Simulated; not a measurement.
# SiH₃SBrO: two torsions

Aim: map the energy of BrH3OSSi, SMILES O[SiH](S)Br over two coordinates, and find its wells, ridges and stiffness.

Computed with an electronic-structure code. Level: RKS B3LYP-D4/def2-SVP.

## Step 1: Starting geometry

SMILES `O[SiH](S)Br`, 7 atoms, charge 0, spin multiplicity 1.

Atoms are counted from 1 here; the program's logs count them from 0.

Bond lengths: O1–Si2 1.665 Å, O1–H5 0.975 Å, Si2–S3 2.158 Å, Si2–Br4 2.252 Å, Si2–H6 1.490 Å, S3–H7 1.362 Å. Angles: Si2–O1–H5 115.4°, O1–Si2–S3 108.9°, O1–Si2–Br4 113.0°, O1–Si2–H6 104.9°, S3–Si2–Br4 108.2°, S3–Si2–H6 115.1°, Br4–Si2–H6 106.8°, Si2–S3–H7 93.5°.

As a file:

```csv
atom,x (Å),y (Å),z (Å)
O1,0.0203,1.6836,-0.3582
Si2,0.2054,0.1918,0.3589
S3,0.7561,-1.2478,-1.1516
Br4,-1.6686,-0.5355,1.3752
H5,-0.5512,1.6997,-1.1484
H6,1.2210,0.4052,1.4284
H7,0.0783,-2.2650,-0.5497
```

This geometry comes from a loose relaxation at PBE in a small basis, which is not shown.

## Step 2: The minimum at this level

input.yaml

```yaml
crystal:
  periodic: [false, false, false]
  atoms:
    - { symbol: O, position_ang: [0.020333, 1.683571, -0.358226] }
    - { symbol: Si, position_ang: [0.205384, 0.191821, 0.35885] }
    - { symbol: S, position_ang: [0.756112, -1.247768, -1.151626] }
    - { symbol: Br, position_ang: [-1.668564, -0.535507, 1.375166] }
    - { symbol: H, position_ang: [-0.551243, 1.699694, -1.148423] }
    - { symbol: H, position_ang: [1.220959, 0.405176, 1.428408] }
    - { symbol: H, position_ang: [0.078319, -2.264987, -0.549749] }
basis:
  gaussian: { orbitals: def2-SVP }
hamiltonian:
  xc: { name: B3LYP }
  dispersion: d4
output:
  forces: true
relax:
  f_tol: 0.003
  max_steps: 120
```

The run is started by

```sh
$ dft run input.yaml --threads 1 --pin off --max-ram 2560MiB --backend cpu --events-out ev --progress --plain --runs-dir out
```

The log of the run, shortened:

```text
Warning: RAYON_NUM_THREADS=1 ignored (pool sized by the plan → 1); use --threads N
[...]
Functional definition: B3LYP
[...]
979 factors; integrals over basis functions are off by at most 3.0e-4 eV
[...]
mean field -90844.13461710 eV, -3338.4603708123 hartree, gradient 1.6e-5 eV, S^2 0.000000; 0 other end points of the search recorded, 0 dependent functions left out
[...]
reference -90844.13484799 eV, -3338.4603792975 hartree; 38, 38 occupied and 59, 59 virtual orbitals, 979 factors
relax step   1: F+E_penalty+E_count = -90844.46697833 eV  Δ(F+E_penalty+E_count) = +0.000e0 eV  max|allowed force component| = 3.923e-1 eV/Å  Δτ_max = 0.0000 Å  (25 SCF iters, accepted)
[...]
relax step   4: F+E_penalty+E_count = -90844.47669893 eV  Δ(F+E_penalty+E_count) = -4.183e-4 eV  max|allowed force component| = 6.666e-2 eV/Å  Δτ_max = 0.0074 Å  (23 SCF iters, accepted)
[...]
relax step   7: F+E_penalty+E_count = -90844.47749398 eV  Δ(F+E_penalty+E_count) = -1.969e-4 eV  max|allowed force component| = 9.402e-3 eV/Å  Δτ_max = 0.0149 Å  (25 SCF iters, accepted)
[...]
relax step  10: F+E_penalty+E_count = -90844.47754265 eV  Δ(F+E_penalty+E_count) = +1.499e-4 eV  max|allowed force component| = 3.737e-2 eV/Å  Δτ_max = 0.0110 Å  (25 SCF iters, rejected (line search))
[...]
relax step  12: F+E_penalty+E_count = -90844.47774544 eV  Δ(F+E_penalty+E_count) = -1.573e-6 eV  max|allowed force component| = 3.374e-3 eV/Å  Δτ_max = 0.0021 Å  (19 SCF iters, accepted)
[...]
relax step  13: F+E_penalty+E_count = -90844.47774753 eV  Δ(F+E_penalty+E_count) = -2.088e-6 eV  max|allowed force component| = 6.277e-4 eV/Å  Δτ_max = 0.0017 Å  (20 SCF iters, accepted)
979 factors; integrals over basis functions are off by at most 2.9e-4 eV
mean field -90844.14487681 eV, -3338.4607478496 hartree, gradient 4.4e-5 eV, S^2 0.000000; 1 other end points of the search recorded, 0 dependent functions left out
[...]
reference -90844.14510698 eV, -3338.4607563084 hartree; 38, 38 occupied and 59, 59 virtual orbitals, 979 factors
Total energy: -90844.47797771 eV, -3338.4729890820 hartree
Atom 0 at     0.029190     1.669132    -0.363785 Å, force    -0.000121     0.000219    -0.000202 eV/Å
Atom 1 at     0.198835     0.190524     0.351363 Å, force    -0.000001    -0.000527     0.000628 eV/Å
Atom 2 at     0.723220    -1.247334    -1.161617 Å, force     0.000044     0.000400    -0.000320 eV/Å
Atom 3 at    -1.689414    -0.495202     1.363001 Å, force     0.000129     0.000103    -0.000230 eV/Å
Atom 4 at    -0.567840     1.737751    -1.120002 Å, force     0.000140     0.000063     0.000114 eV/Å
Atom 5 at     1.214143     0.370635     1.407219 Å, force    -0.000124     0.000080    -0.000316 eV/Å
Atom 6 at     0.153165    -2.293507    -0.521779 Å, force    -0.000068    -0.000338     0.000325 eV/Å
Dipole moment:    -0.061217    -0.062357    -0.159496 e Å
```

It took 66 s on 1 thread of Arm Neoverse V1, shared host; peak memory 0.22 GiB.

Step by step:

```csv
step,energy from step 1 (eV),largest force component (eV/Å)
1,0.0000,0.3923
2,-0.0072,0.2672
3,-0.0093,0.0978
4,-0.0097,0.0667
5,-0.0096,0.1985
6,-0.0103,0.0165
7,-0.0105,0.0094
8,-0.0106,0.0251
9,-0.0107,0.0204
10,-0.0106,0.0374
11,-0.0108,0.0037
12,-0.0108,0.0034
13,-0.0108,0.0006
```

Bonds that changed most:

```csv
bond,before (Å),after (Å),change (Å)
Si2–H6,1.490,1.476,-0.014
O1–Si2,1.665,1.651,-0.014
S3–H7,1.362,1.352,-0.010
O1–H5,0.975,0.966,-0.009
Si2–S3,2.158,2.152,-0.006
Si2–Br4,2.252,2.249,-0.003
```

## Step 3: Plan of the scan

- dihedral H5–O1–Si2–S3: 10 values from −180 to 144 °, periodic
- dihedral O1–Si2–S3–H7: 10 values from −180 to 144 °, periodic

Nothing else is relaxed (all other coordinates rigid). Energies count from the relaxed molecule at the same level. Points are written as (first, second).

Of the runs on the grid, 3 are shown in the steps below; the others differ only in the two coordinates.

## Step 4: The run at (−72°, 36°)

input.yaml

```yaml
crystal:
  periodic: [false, false, false]
  atoms:
    - { symbol: O, position_ang: [0.02919, 1.669132, -0.363785] }
    - { symbol: Si, position_ang: [0.198835, 0.190524, 0.351363] }
    - { symbol: S, position_ang: [-1.606743, -0.260088, 1.432271] }
    - { symbol: Br, position_ang: [1.926334, 0.126345, 1.79037] }
    - { symbol: H, position_ang: [-0.56784, 1.737751, -1.120002] }
    - { symbol: H, position_ang: [0.512014, -0.749593, -0.742356] }
    - { symbol: H, position_ang: [-2.425312, 0.323376, 0.527645] }
basis:
  gaussian: { orbitals: def2-SVP }
hamiltonian:
  xc: { name: B3LYP }
  dispersion: d4
output:
  forces: true
```

The run is started by

```sh
$ dft run input.yaml --threads 1 --pin off --max-ram 2560MiB --backend cpu --events-out ev --progress --plain --runs-dir out
```

The log of the run, shortened:

```text
Warning: RAYON_NUM_THREADS=1 ignored (pool sized by the plan → 1); use --threads N
[...]
[... 1 set-up line as earlier in the session ...]
[...]
915 factors; integrals over basis functions are off by at most 1.1e-3 eV
[...]
mean field -90843.93795991 eV, -3338.4531437940 hartree, gradient 2.3e-5 eV, S^2 0.000000; 0 other end points of the search recorded, 0 dependent functions left out
[...]
reference -90843.93819483 eV, -3338.4531524269 hartree; 38, 38 occupied and 59, 59 virtual orbitals, 915 factors
Total energy: -90844.26775288 eV, -3338.4652634620 hartree
Atom 0 at     0.029190     1.669132    -0.363785 Å, force     0.141964     0.442829     0.121926 eV/Å
Atom 1 at     0.198835     0.190524     0.351363 Å, force    -0.033596    -0.005012    -0.131271 eV/Å
Atom 2 at    -1.606743    -0.260088     1.432271 Å, force     0.113323    -0.228210     0.301702 eV/Å
Atom 3 at     1.926334     0.126345     1.790370 Å, force    -0.439137     0.122911    -0.274935 eV/Å
Atom 4 at    -0.567840     1.737751    -1.120002 Å, force     0.120069    -0.020570     0.020295 eV/Å
Atom 5 at     0.512014    -0.749593    -0.742356 Å, force     0.030866    -0.351001     0.050151 eV/Å
Atom 6 at    -2.425312     0.323376     0.527645 Å, force     0.066510     0.039053    -0.087869 eV/Å
Dipole moment:    -0.350358     0.036491    -0.501758 e Å
```

Run time: 5.2 s. Hardware: 1 thread of Arm Neoverse V1, shared host; peak memory 0.2 GiB.

On the map this point reads 20.3 kJ/mol.

## Step 5: The run at (36°, −144°)

input.yaml

```yaml
crystal:
  periodic: [false, false, false]
  atoms:
    - { symbol: O, position_ang: [0.02919, 1.669132, -0.363785] }
    - { symbol: Si, position_ang: [0.198835, 0.190524, 0.351363] }
    - { symbol: S, position_ang: [0.114133, -1.323873, -1.175382] }
    - { symbol: Br, position_ang: [-1.418657, -0.224641, 1.858171] }
    - { symbol: H, position_ang: [-0.56784, 1.737751, -1.120002] }
    - { symbol: H, position_ang: [1.474594, 0.24765, 1.091159] }
    - { symbol: H, position_ang: [-0.543312, -2.22022, -0.405211] }
basis:
  gaussian: { orbitals: def2-SVP }
hamiltonian:
  xc: { name: B3LYP }
  dispersion: d4
output:
  forces: true
```

The run is started by

```sh
$ dft run input.yaml --threads 1 --pin off --max-ram 2560MiB --backend cpu --events-out ev --progress --plain --runs-dir out
```

The log of the run, shortened:

```text
Warning: RAYON_NUM_THREADS=1 ignored (pool sized by the plan → 1); use --threads N
[...]
[... 1 set-up line as earlier in the session ...]
[...]
914 factors; integrals over basis functions are off by at most 1.2e-3 eV
[...]
mean field -90844.13484139 eV, -3338.4603790548 hartree, gradient 2.4e-5 eV, S^2 0.000000; 0 other end points of the search recorded, 0 dependent functions left out
[...]
reference -90844.13507324 eV, -3338.4603875751 hartree; 38, 38 occupied and 59, 59 virtual orbitals, 914 factors
Total energy: -90844.46814351 eV, -3338.4726276817 hartree
Atom 0 at     0.029190     1.669132    -0.363785 Å, force     0.065908     0.005396    -0.079504 eV/Å
Atom 1 at     0.198835     0.190524     0.351363 Å, force    -0.019289     0.032667     0.032336 eV/Å
Atom 2 at     0.114133    -1.323873    -1.175382 Å, force     0.006452    -0.031613    -0.012976 eV/Å
Atom 3 at    -1.418657    -0.224641     1.858171 Å, force     0.016172    -0.004586    -0.016774 eV/Å
Atom 4 at    -0.567840     1.737751    -1.120002 Å, force    -0.059163     0.001468     0.055645 eV/Å
Atom 5 at     1.474594     0.247650     1.091159 Å, force    -0.012993    -0.014303     0.029411 eV/Å
Atom 6 at    -0.543312    -2.220220    -0.405211 Å, force     0.002912     0.010971    -0.008138 eV/Å
Dipole moment:    -0.077063    -0.075122    -0.198558 e Å
```

It took 4.5 s on 1 thread of Arm Neoverse V1, shared host; peak memory 0.2 GiB.

On the map this point reads 0.9 kJ/mol.

## Step 6: Point (144°, −72°)

input.yaml

```yaml
crystal:
  periodic: [false, false, false]
  atoms:
    - { symbol: O, position_ang: [0.02919, 1.669132, -0.363785] }
    - { symbol: Si, position_ang: [0.198835, 0.190524, 0.351363] }
    - { symbol: S, position_ang: [2.241319, -0.031507, 0.992053] }
    - { symbol: Br, position_ang: [-0.298167, -1.500633, -1.045809] }
    - { symbol: H, position_ang: [-0.56784, 1.737751, -1.120002] }
    - { symbol: H, position_ang: [-0.795129, 0.156825, 1.441786] }
    - { symbol: H, position_ang: [2.733884, -0.178387, -0.258803] }
basis:
  gaussian: { orbitals: def2-SVP }
hamiltonian:
  xc: { name: B3LYP }
  dispersion: d4
output:
  forces: true
```

The run is started by

```sh
$ dft run input.yaml --threads 1 --pin off --max-ram 2560MiB --backend cpu --events-out ev --progress --plain --runs-dir out
```

The log of the run, shortened:

```text
Warning: RAYON_NUM_THREADS=1 ignored (pool sized by the plan → 1); use --threads N
[...]
[... 1 set-up line as earlier in the session ...]
[...]
914 factors; integrals over basis functions are off by at most 1.2e-3 eV
[...]
mean field -90844.04319420 eV, -3338.4570110827 hartree, gradient 7.8e-5 eV, S^2 0.000000; 0 other end points of the search recorded, 0 dependent functions left out
[...]
reference -90844.04342779 eV, -3338.4570196670 hartree; 38, 38 occupied and 59, 59 virtual orbitals, 914 factors
Total energy: -90844.37511675 eV, -3338.4692090116 hartree
Atom 0 at     0.029190     1.669132    -0.363785 Å, force     0.025017     0.038846    -0.504191 eV/Å
Atom 1 at     0.198835     0.190524     0.351363 Å, force     0.151419     0.083139     0.016400 eV/Å
Atom 2 at     2.241319    -0.031507     0.992053 Å, force    -0.239326    -0.002863     0.298984 eV/Å
Atom 3 at    -0.298167    -1.500633    -1.045809 Å, force    -0.067391     0.097052    -0.106218 eV/Å
Atom 4 at    -0.567840     1.737751    -1.120002 Å, force     0.001137     0.060804     0.019947 eV/Å
Atom 5 at    -0.795129     0.156825     1.441786 Å, force     0.233201    -0.296351     0.337772 eV/Å
Atom 6 at     2.733884    -0.178387    -0.258803 Å, force    -0.104055     0.019372    -0.062694 eV/Å
Dipole moment:    -0.146094     0.104728    -0.231733 e Å
```

Run time: 4.5 s. Hardware: 1 thread of Arm Neoverse V1, shared host; peak memory 0.2 GiB.

Energy on the map's scale: 9.9 kJ/mol.

## Step 7: All points together

100 points were computed. Energies in kJ/mol, from the relaxed molecule at the same level:

```
dihedral O1–Si2–S3–H7 (°) ↓, dihedral H5–O1–Si2–S3 (°) →  −180  −144  −108   −72   −36     0    36   72   108   144
                                                     144  13.2  16.5  18.9  18.8  16.4  12.7   9.1  7.7   9.1  11.0
                                                     108  12.5  16.5  21.5  22.4  17.8  11.0   7.5  8.6  11.4  12.0
                                                      72   8.6  10.8  17.0  21.1  17.9   8.5   1.8  3.1   8.1   9.8
                                                      36   8.2   9.0  14.3  20.3  21.0  12.8   3.2  1.9   6.5   9.3
                                                       0  10.5  11.7  15.3  19.8  22.6  19.7  11.3  6.8   8.4  10.4
                                                     −36  10.7  13.1  16.2  17.9  17.5  15.7  12.1  9.5   9.8  10.2
                                                     −72   9.1  11.7  16.2  17.7  14.4   9.1   6.3  7.3   9.8   9.9
                                                    −108   9.2  10.0  15.5  19.3  16.2   7.6   2.2  4.7  10.5  11.8
                                                    −144   9.6   8.6  12.6  17.6  17.0   8.8   0.9  1.6   8.1  11.7
                                                    −180  10.4  10.7  12.6  15.2  15.4  10.7   3.9  2.0   5.7   9.6
```

On the same grid, dipole moment (D):

```csv
"dihedral O1–Si2–S3–H7 (°) ↓, dihedral H5–O1–Si2–S3 (°) →",−180,−144,−108,−72,−36,0,36,72,108,144
144,1.96,2.55,2.78,2.69,2.44,2.03,1.34,0.48,0.49,1.22
108,2.21,2.83,3.09,2.99,2.74,2.34,1.67,0.90,0.79,1.44
72,2.28,2.88,3.13,3.03,2.81,2.49,1.93,1.29,1.13,1.59
36,2.24,2.77,3.02,2.94,2.77,2.53,2.12,1.65,1.47,1.71
0,2.09,2.52,2.76,2.75,2.65,2.49,2.18,1.84,1.68,1.74
−36,1.75,2.08,2.28,2.31,2.30,2.24,2.00,1.75,1.63,1.59
−72,1.41,1.62,1.76,1.74,1.79,1.83,1.69,1.53,1.49,1.41
−108,1.27,1.44,1.51,1.40,1.39,1.46,1.36,1.26,1.32,1.29
−144,1.35,1.64,1.76,1.63,1.48,1.36,1.08,0.86,0.97,1.14
−180,1.62,2.09,2.28,2.18,1.95,1.62,1.06,0.42,0.56,1.07
```

The largest force on an atom (eV/Å) at each point:

| dihedral O1–Si2–S3–H7 (°) ↓, dihedral H5–O1–Si2–S3 (°) → | −180 | −144 | −108 | −72 | −36 | 0 | 36 | 72 | 108 | 144 |
| --- | --- | --- | --- | --- | --- | --- | --- | --- | --- | --- |
| 144 | 0.45 | 0.41 | 0.45 | 0.58 | 0.47 | 0.30 | 0.18 | 0.31 | 0.44 | 0.45 |
| 108 | 0.45 | 0.41 | 0.44 | 0.63 | 0.51 | 0.29 | 0.27 | 0.41 | 0.51 | 0.48 |
| 72 | 0.38 | 0.39 | 0.47 | 0.59 | 0.54 | 0.38 | 0.38 | 0.45 | 0.48 | 0.43 |
| 36 | 0.40 | 0.36 | 0.42 | 0.53 | 0.49 | 0.35 | 0.35 | 0.38 | 0.39 | 0.39 |
| 0 | 0.44 | 0.41 | 0.45 | 0.55 | 0.46 | 0.31 | 0.30 | 0.30 | 0.40 | 0.44 |
| −36 | 0.51 | 0.47 | 0.48 | 0.62 | 0.53 | 0.42 | 0.41 | 0.41 | 0.48 | 0.51 |
| −72 | 0.50 | 0.46 | 0.48 | 0.64 | 0.54 | 0.36 | 0.36 | 0.44 | 0.54 | 0.51 |
| −108 | 0.37 | 0.34 | 0.35 | 0.50 | 0.42 | 0.23 | 0.18 | 0.39 | 0.47 | 0.43 |
| −144 | 0.40 | 0.33 | 0.30 | 0.37 | 0.33 | 0.20 | 0.10 | 0.18 | 0.28 | 0.32 |
| −180 | 0.45 | 0.39 | 0.39 | 0.47 | 0.39 | 0.25 | 0.19 | 0.18 | 0.29 | 0.38 |

Energy (kJ/mol) at eleven even steps along the easiest path on the interpolated surface, from its minimum near (36°, −144°): 0.1, 0.3, 1.5, 3.6, 6.3, 8.8, 8.8, 7.2, 4.5, 2.0, 0.5.

## Step 8: What came out

```
                       quantity                                                                   value
                   lowest point                                                (36°, −144°), 0.9 kJ/mol
         highest computed point                                (−36°, 0°), 21.7 kJ/mol above the lowest
              dipole moment (D)  0.42 at (72°, −180°) to 3.13 at (−108°, 72°); 1.08 at the lowest point
largest force on an atom (eV/Å)  0.10 at (36°, −144°) to 0.64 at (−72°, −72°); 0.10 at the lowest point
        time for the whole task                                         13 min on 1 thread, shared host
```

The lowest computed point is at (36°, −144°), 0.9 kJ/mol from the relaxed molecule at the same level. There are further wells near (36°, 72°) (0.9 kJ/mol above the lowest at that grid point); (−180°, 36°) (7.2 kJ/mol above the lowest at that grid point); (−144°, −144°) (7.6 kJ/mol above the lowest at that grid point). The highest computed point, (−36°, 0°), lies 21.7 kJ/mol above the lowest. On the interpolated surface the easiest way out of the lowest well to the well at (36°, 72°) passes a barrier of about 8.9 kJ/mol. Round the minimum the valley is somewhat tilted: raising dihedral H5–O1–Si2–S3 shifts the best value of dihedral O1–Si2–S3–H7 downwards (coupling k₁₂/√(k₁₁k₂₂) about 0.4).
